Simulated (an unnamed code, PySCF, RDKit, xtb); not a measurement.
# Isomers of C5H7ClOS, a sample narrowed down, part 2 of 2

A sample of isomers of C5H7ClOS is drawn. Aim: find which of them has the lowest free energy at 298.15 K, then its properties. The sample is small against all isomers, and the most stable one of this formula need not be in it.

xtb, the unnamed code and PySCF; isolated molecules. The steps go on from the part before.

## 11. c706b at CCSD(T)/def2-SVP

Contents of input.yaml:

```yaml
crystal:
  periodic: [false, false, false]
  atoms:
    - {symbol: C, position_ang: [-2.240327, -0.400938, -0.743168]}
    - {symbol: C, position_ang: [-0.730672, -0.265894, -0.529731]}
    - {symbol: C, position_ang: [-0.150498, -1.606364, -0.065611]}
    - {symbol: C, position_ang: [-0.291001, 0.875145, 0.358400]}
    - {symbol: C, position_ang: [1.190724, 1.137323, 0.456335]}
    - {symbol: Cl, position_ang: [2.069231, 1.025128, -1.128108]}
    - {symbol: O, position_ang: [0.637176, -1.776418, 0.826471]}
    - {symbol: S, position_ang: [-1.312004, 1.749408, 1.280593]}
    - {symbol: H, position_ang: [-2.454590, -1.230962, -1.434113]}
    - {symbol: H, position_ang: [-2.761666, -0.583648, 0.207256]}
    - {symbol: H, position_ang: [-2.650746, 0.522921, -1.172649]}
    - {symbol: H, position_ang: [-0.244269, -0.105359, -1.512314]}
    - {symbol: H, position_ang: [-0.545351, -2.472645, -0.658589]}
    - {symbol: H, position_ang: [1.378987, 2.132427, 0.872113]}
    - {symbol: H, position_ang: [1.626793, 0.360903, 1.102846]}
basis:
  gaussian: {orbitals: def2-SVP}
correlation: {method: ccsd_t, frozen_orbitals: {S: 5, H: 0, O: 1, C: 1, Cl: 5}}
```

Started as:

```sh
dft run input.yaml --threads 4 --pin off --max-ram 7830MiB --events-out events.jsonl --progress --plain --runs-dir runs
```

The program printed (excerpt; [...] marks lines left out):

```text
Warning: RAYON_NUM_THREADS=4 ignored (pool sized by the plan → 4); use --threads N
Functional definition: HF
  name "HF"
[...]
1542 factors; integrals over basis functions are off by at most 1.3e-3 eV
[...]
mean field -30607.36348184 eV, -1124.7998615414 hartree, gradient 2.2e-6 eV, S^2 0.000000; 0 other end points of the search recorded, 0 dependent functions left out; unrestricted orbitals would lower it
16 core orbitals not correlated: weight in the atoms' cores, before any rotation towards them, 1.000 or more for the frozen orbitals, at most 0.000 for the correlated occupied ones
reference -30607.36348184 eV, -1124.7998615414 hartree; 23, 23 occupied and 116, 116 virtual orbitals, 1542 factors
second order -30.69605250 eV of doubles, -0.00000000 eV of singles
cycle   1  -31.43143351 eV  change   -7.4e-1 eV  update   1.5e-1
[...]
cycle  10  -32.55054368 eV  change   -7.1e-6 eV  update   5.0e-5
perturbative correction -1.17190352 eV, -0.0430666599 hartree
Total energy: -30641.08592903 eV, -1126.0391386179 hartree
```

Run time: 54 s. Hardware: 4 threads of Arm Neoverse V1, shared host; peak memory 1.5 GiB.

For c769a, c706b, c500b the log finds that unrestricted Hartree-Fock orbitals lie lower, a sign to watch the closed-shell reference there.

## 12. Putting it together

Energies in kcal/mol from c769a; G adds the thermal terms to the CCSD(T)/def2-SVP + MP2/def2-TZVPP - MP2/def2-SVP energy. The columns left of the relaxed level are at the tight-binding geometries.

| label | SMILES | spin | GFN2-xTB | HF/STO-3G | r2SCAN-D4/def2-SVP | B3LYP-D3(BJ)/def2-SVP | HF/def2-SVP | MP2/def2-SVP | CCSD(T)/def2-SVP + MP2/def2-TZVPP - MP2/def2-SVP | G | share at equilibrium | T1 |
| --- | --- | --- | --- | --- | --- | --- | --- | --- | --- | --- | --- | --- |
| c769a | CS/C(Cl)=C(/C)C=O | singlet | 0.0 | 0.0 | 0.0 | 0.0 | 0.0 | 0.0 | 0.0 | 0.0 | 95.1 % | 0.013 |
| c706b | C[C@H](C=O)C(=S)CCl | singlet | 1.9 | 8.2 | 2.2 | 1.8 | -3.6 | -2.2 | 0.6 | 1.8 | 4.9 % | 0.015 |
| c780c | CC(C)SC(Cl)=C=O | singlet | -0.1 | 3.8 | 6.8 | 6.8 | 8.0 | 4.9 | 7.9 | 8.8 | < 0.1 % | 0.013 |
| c500b | C=C[C@H](Cl)C(=S)OC | singlet | 1.4 | 14.8 | 10.2 | 9.7 | 5.0 | 9.8 | 8.6 | 9.7 | < 0.1 % | 0.015 |
| c744c | C=CCOC(=S)CCl | singlet | 4.2 | 14.9 | 11.2 | 10.8 | 3.3 | 12.0 | 9.2 | 9.9 | < 0.1 % | 0.015 |

Lowest found: c769a, `CS/C(Cl)=C(/C)C=O`, a singlet. Bond lengths: C2–C3 1.359 Å, C3–C4 1.503 Å, C3–C5 1.486 Å, C2–Cl6 1.758 Å, C5–O7 1.212 Å, C1–S8 1.824 Å, C2–S8 1.762 Å, C1–H9 1.099 Å, C1–H10 1.099 Å, C1–H11 1.097 Å, C4–H12 1.103 Å, C4–H13 1.098 Å, C4–H14 1.100 Å, C5–H15 1.114 Å. Some angles: C2–C3–C4 123.2°, C2–C3–C5 119.9°, C4–C3–C5 116.9°, C3–C2–Cl6 119.0°, C3–C2–S8 124.4°, Cl6–C2–S8 116.3°, C3–C5–O7 123.3°, C1–S8–C2 102.3°, C3–C4–H12 111.0°, C3–C4–H13 109.0°.

```xyz
15

C    -2.8662    1.0353    2.1347
C    -0.1497    0.8936    1.4998
C     0.8314    1.2551    0.6314
C     2.2260    1.6080    1.0651
C     0.5334    1.3562   -0.8207
Cl    0.1727    0.9643    3.2267
O     1.3789    1.5872   -1.6584
S    -1.6930    0.1906    1.0228
H    -3.8499    0.6016    1.9080
H    -2.8860    2.1162    1.9395
H    -2.6099    0.8386    3.1834
H     2.2416    2.5713    1.6013
H     2.8657    1.6912    0.1769
H     2.6360    0.8504    1.7494
H    -0.5380    1.2305   -1.0995
```

## 13. Density, orbitals and dipole (PBE0/def2-SVPD)

Contents of input.yaml:

```yaml
crystal:
  periodic: [false, false, false]
  atoms:
    - symbol: C
      position_ang: [-2.866168, 1.035289, 2.134670]
    - symbol: C
      position_ang: [-0.149723, 0.893564, 1.499821]
    - symbol: C
      position_ang: [0.831353, 1.255067, 0.631355]
    - symbol: C
      position_ang: [2.225960, 1.607988, 1.065069]
    - symbol: C
      position_ang: [0.533419, 1.356223, -0.820733]
    - symbol: Cl
      position_ang: [0.172709, 0.964251, 3.226657]
    - symbol: O
      position_ang: [1.378862, 1.587213, -1.658352]
    - symbol: S
      position_ang: [-1.693034, 0.190633, 1.022763]
    - symbol: H
      position_ang: [-3.849894, 0.601562, 1.907972]
    - symbol: H
      position_ang: [-2.886018, 2.116217, 1.939533]
    - symbol: H
      position_ang: [-2.609887, 0.838634, 3.183429]
    - symbol: H
      position_ang: [2.241645, 2.571317, 1.601341]
    - symbol: H
      position_ang: [2.865680, 1.691183, 0.176890]
    - symbol: H
      position_ang: [2.635952, 0.850376, 1.749382]
    - symbol: H
      position_ang: [-0.537967, 1.230467, -1.099475]
basis:
  gaussian:
    orbitals: def2-SVPD
output: {forces: true, orbitals: {seedname: orbitals}}
hamiltonian:
  xc: {name: PBE0}
```

Started as:

```sh
dft run input.yaml --threads 4 --pin off --max-ram 7830MiB --events-out events.jsonl --progress --plain --runs-dir runs
```

The program printed (excerpt; [...] marks lines left out):

```text
Warning: RAYON_NUM_THREADS=4 ignored (pool sized by the plan → 4); use --threads N
Functional definition: PBE0
  name "PBE0"
[...]
2039 factors; their error is unknown
[...]
mean field -30675.18093253 eV, -1127.2921068861 hartree, gradient 1.9e-5 eV, S^2 0.000000; 0 other end points of the search recorded, 0 dependent functions left out
[...]
reference -30675.18098438 eV, -1127.2921087914 hartree; 39, 39 occupied and 194, 194 virtual orbitals, 2039 factors
[...]
Atom 10 at    -2.609887     0.838634     3.183429 Å, force    -0.025941    -0.006100    -0.036250 eV/Å
Atom 11 at     2.241645     2.571317     1.601341 Å, force    -0.008827    -0.056510    -0.045853 eV/Å
Atom 12 at     2.865680     1.691183     0.176890 Å, force    -0.032300    -0.007550     0.050636 eV/Å
Atom 13 at     2.635952     0.850376     1.749382 Å, force    -0.023193     0.033629    -0.049951 eV/Å
Atom 14 at    -0.537967     1.230467    -1.099475 Å, force     0.087688     0.021083     0.011157 eV/Å
Dipole moment:    -0.535666     0.056060     0.556917 e Å
```

Wall time 10 s (4 threads of Arm Neoverse V1, shared host); peak memory 0.95 GiB.

## 14. Electronic excitations (TD-PBE0/def2-SVPD)

An in-house driver calls PySCF's response routines at TD-PBE0/def2-SVPD; it has no typed input.

The program printed:

```text
coarse grid: 14104 points
cycle   1  E = -1127.0203591216  dE =  9.738e-01  |g| = 7.972e-01  |ddm| = 6.897e+00
cycle   2  E = -1126.2662368645  dE =  7.541e-01  |g| = 1.996e+00  |ddm| = 5.095e+00
cycle   3  E = -1127.1612799166  dE = -8.950e-01  |g| = 1.167e-01  |ddm| = 4.103e+00
cycle   4  E = -1127.1633326567  dE = -2.053e-03  |g| = 8.809e-02  |ddm| = 4.511e-01
cycle   5  E = -1127.1652925097  dE = -1.960e-03  |g| = 1.989e-02  |ddm| = 2.538e-01
cycle   6  E = -1127.1653762658  dE = -8.376e-05  |g| = 7.999e-03  |ddm| = 5.928e-02
cycle   7  E = -1127.1653909196  dE = -1.465e-05  |g| = 3.079e-03  |ddm| = 2.372e-02
cycle   8  E = -1127.1653928219  dE = -1.902e-06  |g| = 1.065e-03  |ddm| = 7.465e-03
final grid: 128344 points
cycle   9  E = -1127.2921462536  dE = -1.301e-05  |g| = 1.186e-02  |ddm| = 1.351e-01
cycle  10  E = -1127.2920629576  dE =  8.330e-05  |g| = 2.299e-02  |ddm| = 6.087e-02
cycle  11  E = -1127.2921757038  dE = -1.127e-04  |g| = 2.996e-03  |ddm| = 4.359e-02
cycle  12  E = -1127.2921777979  dE = -2.094e-06  |g| = 3.026e-04  |ddm| = 4.867e-03
cycle  13  E = -1127.2921778220  dE = -2.418e-08  |g| = 1.115e-04  |ddm| = 1.029e-03
cycle  14  E = -1127.2921778245  dE = -2.421e-09  |g| = 5.555e-05  |ddm| = 3.242e-04
cycle  15  E = -1127.2921778252  dE = -7.540e-10  |g| = 1.372e-05  |ddm| = 1.819e-04
converged SCF energy = -1127.2921778252

Static polarisability (au): isotropic 106.065, principal 69.787 104.321 144.086

Singlet excitations
state   eV       nm        f      main configurations
  1   3.4901    355.2   0.00970   H-1->L 0.59, H->L 0.37
  2   4.2673    290.5   0.15315   H->L 0.55, H-1->L 0.27, H-2->L 0.15
  3   5.2048    238.2   0.06162   H->L+1 0.66, H-2->L 0.23
  4   5.3708    230.8   0.14401   H-2->L 0.55, H->L+1 0.28
  5   5.9621    208.0   0.01582   H-3->L 0.92
  6   6.0708    204.2   0.00048   H-1->L+1 0.56, H->L+2 0.29
  7   6.3033    196.7   0.02355   H->L+2 0.38, H-1->L+1 0.25, H-2->L+1 0.19
  8   6.4537    192.1   0.01319   H->L+3 0.95

Triplet excitations (Tamm-Dancoff, eV): 2.8200 3.0842 4.3675
```

The roots found:

| excited state | energy (eV) | strength |
| --- | --- | --- |
| 1 | 3.490 | 0.0097 |
| 2 | 4.267 | 0.1532 |
| 3 | 5.205 | 0.0616 |
| 4 | 5.371 | 0.1440 |
| 5 | 5.962 | 0.0158 |
| 6 | 6.071 | 0.0005 |
| 7 | 6.303 | 0.0236 |
| 8 | 6.454 | 0.0132 |

## 15. NMR shieldings (GIAO PBE0/pcSseg-1)

An in-house driver calls PySCF's response routines at GIAO PBE0/pcSseg-1; it has no typed input.

The program printed:

```text
coarse grid: 14104 points
cycle   1  E = -1127.4489906304  dE =  1.042e+00  |g| = 8.349e-01  |ddm| = 3.759e+00
cycle   2  E = -1126.6812644337  dE =  7.677e-01  |g| = 2.040e+00  |ddm| = 3.598e+00
cycle   3  E = -1127.5962157828  dE = -9.150e-01  |g| = 1.268e-01  |ddm| = 3.054e+00
cycle   4  E = -1127.5987563861  dE = -2.541e-03  |g| = 9.308e-02  |ddm| = 2.593e-01
cycle   5  E = -1127.6008192424  dE = -2.063e-03  |g| = 2.185e-02  |ddm| = 1.204e-01
cycle   6  E = -1127.6009169310  dE = -9.769e-05  |g| = 8.491e-03  |ddm| = 2.979e-02
cycle   7  E = -1127.6009325010  dE = -1.557e-05  |g| = 3.121e-03  |ddm| = 1.107e-02
cycle   8  E = -1127.6009343246  dE = -1.824e-06  |g| = 1.131e-03  |ddm| = 4.385e-03
final grid: 128344 points
cycle   9  E = -1127.6612843899  dE = -1.231e-05  |g| = 1.274e-02  |ddm| = 2.726e-02
cycle  10  E = -1127.6611925445  dE =  9.185e-05  |g| = 2.462e-02  |ddm| = 3.565e-02
cycle  11  E = -1127.6613162006  dE = -1.237e-04  |g| = 3.123e-03  |ddm| = 2.669e-02
cycle  12  E = -1127.6613182750  dE = -2.074e-06  |g| = 4.027e-04  |ddm| = 3.228e-03
cycle  13  E = -1127.6613183114  dE = -3.644e-08  |g| = 1.246e-04  |ddm| = 6.016e-04
cycle  14  E = -1127.6613183147  dE = -3.241e-09  |g| = 5.184e-05  |ddm| = 1.550e-04
cycle  15  E = -1127.6613183153  dE = -6.094e-10  |g| = 1.573e-05  |ddm| = 6.494e-05
converged SCF energy = -1127.6613183153

GIAO shielding tensors (ppm)
atom      isotropic    diamagn.    paramagn.     s11        s22        s33       span
  0 C      161.801     250.483     -88.682    145.320    154.869    185.215     39.895
  1 C       11.743     260.050    -248.306    -76.228     34.736     76.721    152.949
  2 C       35.844     261.182    -225.338    -52.698     23.430    136.799    189.498
  3 C      169.210     242.517     -73.307    155.007    171.142    181.480     26.474
  4 C       -5.230     248.535    -253.765    -99.095     -7.461     90.865    189.960
  5 Cl     628.456    1147.367    -518.911    400.915    643.268    841.185    440.270
  6 O     -338.889     397.130    -736.018   -969.426   -425.798    378.558   1347.984
  7 S      453.734    1058.408    -604.674    252.422    431.753    677.027    424.606
  8 H       29.354      28.256       1.098     24.652     25.984     37.424     12.773
  9 H       29.031      28.622       0.409     24.373     26.667     36.052     11.679
 10 H       28.227      29.074      -0.847     22.748     28.495     33.438     10.690
 11 H       29.707      26.378       3.330     24.738     28.658     35.726     10.989
 12 H       28.431      28.468      -0.036     23.160     26.957     35.177     12.018
 13 H       29.604      28.339       1.265     24.375     29.785     34.652     10.277
 14 H       21.132      29.862      -8.731     17.471     20.383     25.541      8.070
```

Isotropic shieldings, averaged over atoms that the bond graph makes equivalent (absolute, not shifts):

| atoms | shielding (ppm) |
| --- | --- |
| C1 | 161.8 |
| C2 | 11.7 |
| C3 | 35.8 |
| C4 | 169.2 |
| C5 | -5.2 |
| Cl6 | 628.5 |
| O7 | -338.9 |
| S8 | 453.7 |
| H9, H10, H11 | 28.87 |
| H12, H13, H14 | 29.25 |
| H15 | 21.13 |

## 16. The cation at the same geometry (PBE0/def2-SVPD)

Contents of input.yaml:

```yaml
crystal:
  periodic: [false, false, false]
  atoms:
    - {symbol: C, position_ang: [-2.866168, 1.035289, 2.134670]}
    - {symbol: C, position_ang: [-0.149723, 0.893564, 1.499821]}
    - {symbol: C, position_ang: [0.831353, 1.255067, 0.631355]}
    - {symbol: C, position_ang: [2.225960, 1.607988, 1.065069]}
    - {symbol: C, position_ang: [0.533419, 1.356223, -0.820733]}
    - {symbol: Cl, position_ang: [0.172709, 0.964251, 3.226657]}
    - {symbol: O, position_ang: [1.378862, 1.587213, -1.658352]}
    - {symbol: S, position_ang: [-1.693034, 0.190633, 1.022763]}
    - {symbol: H, position_ang: [-3.849894, 0.601562, 1.907972]}
    - {symbol: H, position_ang: [-2.886018, 2.116217, 1.939533]}
    - {symbol: H, position_ang: [-2.609887, 0.838634, 3.183429]}
    - {symbol: H, position_ang: [2.241645, 2.571317, 1.601341]}
    - {symbol: H, position_ang: [2.865680, 1.691183, 0.176890]}
    - {symbol: H, position_ang: [2.635952, 0.850376, 1.749382]}
    - {symbol: H, position_ang: [-0.537967, 1.230467, -1.099475]}
basis:
  gaussian:
    orbitals: def2-SVPD
total_charge: 1
magnetization:
  spin_polarized: true
  initial_magnetization: 1
hamiltonian:
  xc: pbe0
```

Started as:

```sh
dft run input.yaml --threads 4 --pin off --max-ram 7830MiB --events-out events.jsonl --progress --plain --runs-dir runs
```

The program printed (excerpt; [...] marks lines left out):

```text
Warning: RAYON_NUM_THREADS=4 ignored (pool sized by the plan → 4); use --threads N
[... 2 set-up lines as earlier in the session ...]
[...]
2039 factors; their error is unknown
[...]
mean field -30666.38821179 eV, -1126.9689803589 hartree, gradient 2.7e-5 eV, S^2 0.777227; 4 other end points of the search recorded, 0 dependent functions left out
reference -30666.38826651 eV, -1126.9689823698 hartree; 39, 38 occupied and 194, 195 virtual orbitals, 2039 factors
Total energy: -30666.38826651 eV, -1126.9689823698 hartree
```

Wall time 23 s (4 threads of Arm Neoverse V1, shared host); peak memory 1.2 GiB.

Difference from the parent: 8.79 eV.

## 17. The anion at the same geometry (PBE0/def2-SVPD)

input.yaml, as its differences from that of step 16:

```diff
@@ -1 +1,4 @@
+basis:
+  gaussian:
+    orbitals: def2-SVPD
 crystal:
@@ -18,6 +21,5 @@
     - {symbol: H, position_ang: [-0.537967, 1.230467, -1.099475]}
-basis:
-  gaussian:
-    orbitals: def2-SVPD
-total_charge: 1
+total_charge: -1
+hamiltonian:
+  xc: {name: PBE0}
 magnetization:
@@ -25,3 +27,3 @@
   initial_magnetization: 1
-hamiltonian:
-  xc: pbe0
+scf:
+  lower_state_search: off
```

Started as:

```sh
dft run input.yaml --threads 4 --pin off --max-ram 7830MiB --events-out events.jsonl --progress --plain --runs-dir runs
```

The program printed (excerpt; [...] marks lines left out):

```text
Warning: RAYON_NUM_THREADS=4 ignored (pool sized by the plan → 4); use --threads N
[... 2 set-up lines as earlier in the session ...]
[...]
2039 factors; their error is unknown
[...]
mean field -30675.64774940 eV, -1127.3092620896 hartree, gradient 7.3e-6 eV, S^2 0.758776; 0 other end points of the search recorded, 0 dependent functions left out
reference -30675.64779781 eV, -1127.3092638686 hartree; 40, 39 occupied and 193, 194 virtual orbitals, 2039 factors
Total energy: -30675.64779781 eV, -1127.3092638686 hartree
Checks for a lower state left out: stability, starts, cluster_reference, orbital_swaps, neighbouring_geometries, increment
```

It took 11 s on 4 threads of Arm Neoverse V1, shared host; peak memory 1.1 GiB.

Parent less the species with the added electron: 0.47 eV.

## 18. The triplet at the same geometry (PBE0/def2-SVPD)

input.yaml, as its differences from that of step 17:

```diff
@@ -1,4 +1 @@
-basis:
-  gaussian:
-    orbitals: def2-SVPD
 crystal:
@@ -21,9 +18,5 @@
     - {symbol: H, position_ang: [-0.537967, 1.230467, -1.099475]}
-total_charge: -1
-hamiltonian:
-  xc: {name: PBE0}
-magnetization:
-  spin_polarized: true
-  initial_magnetization: 1
-scf:
-  lower_state_search: off
+basis:
+  gaussian: {orbitals: def2-SVPD}
+magnetization: {spin_polarized: true, initial_magnetization: 2}
+hamiltonian: {xc: {name: PBE0}}
```

Started as:

```sh
dft run input.yaml --threads 4 --pin off --max-ram 7830MiB --events-out events.jsonl --progress --plain --runs-dir runs
```

The program printed (excerpt; [...] marks lines left out):

```text
Warning: RAYON_NUM_THREADS=4 ignored (pool sized by the plan → 4); use --threads N
[... 2 set-up lines as earlier in the session ...]
[...]
2039 factors; their error is unknown
[...]
mean field -30672.32296545 eV, -1127.1870785331 hartree, gradient 3.5e-6 eV, S^2 2.014888; 2 other end points of the search recorded, 0 dependent functions left out
reference -30672.32301696 eV, -1127.1870804261 hartree; 40, 38 occupied and 193, 195 virtual orbitals, 2039 factors
Total energy: -30672.32301696 eV, -1127.1870804261 hartree
```

It took 40 s on 4 threads of Arm Neoverse V1, shared host; peak memory 1.8 GiB.

It lies 2.86 eV above the singlet.

## 19. Results

What follows sums up all 2 parts.

```
                                           quantity                                                                     value
                             lowest structure found                                                CS/C(Cl)=C(/C)C=O, singlet
                                      next finalist                    C[C@H](C=O)C(=S)CCl, singlet, 1.8 kcal/mol higher in G
          share at equilibrium, among the finalists                                                                    95.1 %
                                             funnel  42 starts, 42 minima at GFN2-xTB, 18 screening runs, 5 relaxed, 5 ranked
                     dipole moment (PBE0/def2-SVPD)                                                                    3.72 D
                       HOMO energy (PBE0/def2-SVPD)                                                                  -7.05 eV
                       LUMO energy (PBE0/def2-SVPD)                                                                  -2.15 eV
                     HOMO–LUMO gap (PBE0/def2-SVPD)                                                                   4.90 eV
              lowest excitation (TD-PBE0/def2-SVPD)                                                       3.49 eV (f = 0.010)
       strongest of the states computed, same level                                                       4.27 eV (f = 0.153)
lowest triplet excitation, same level, Tamm-Dancoff                                                                   2.82 eV
                         vertical ionisation energy                                                                   8.79 eV
                         vertical electron affinity                                                                   0.47 eV
                      vertical triplet less singlet                                                                  +2.86 eV
```

What this shows: The lowest structure found is `CS/C(Cl)=C(/C)C=O`. The margin, 1.8 kcal/mol, is modest. HF/STO-3G, r2SCAN-D4/def2-SVP and B3LYP-D3(BJ)/def2-SVP already put its bonding pattern lowest among the structures in one piece; GFN2-xTB favours the singlet CC1=C(Cl)CC[S@@]1=O (c946a, not a finalist); HF/def2-SVP and MP2/def2-SVP favour the singlet C[C@H](C=O)C(=S)CCl. 20 minima inside the window were never screened. The search is not exhaustive (a finite list of starts, one conformer a finalist), so a lower isomer can't be ruled out. Only 14 drawn patterns were tried, so whole families of isomers are missing, and the result ranks this sample alone. The lowest isomer need not be the one that is made and kept in a bottle, which depends on barriers.
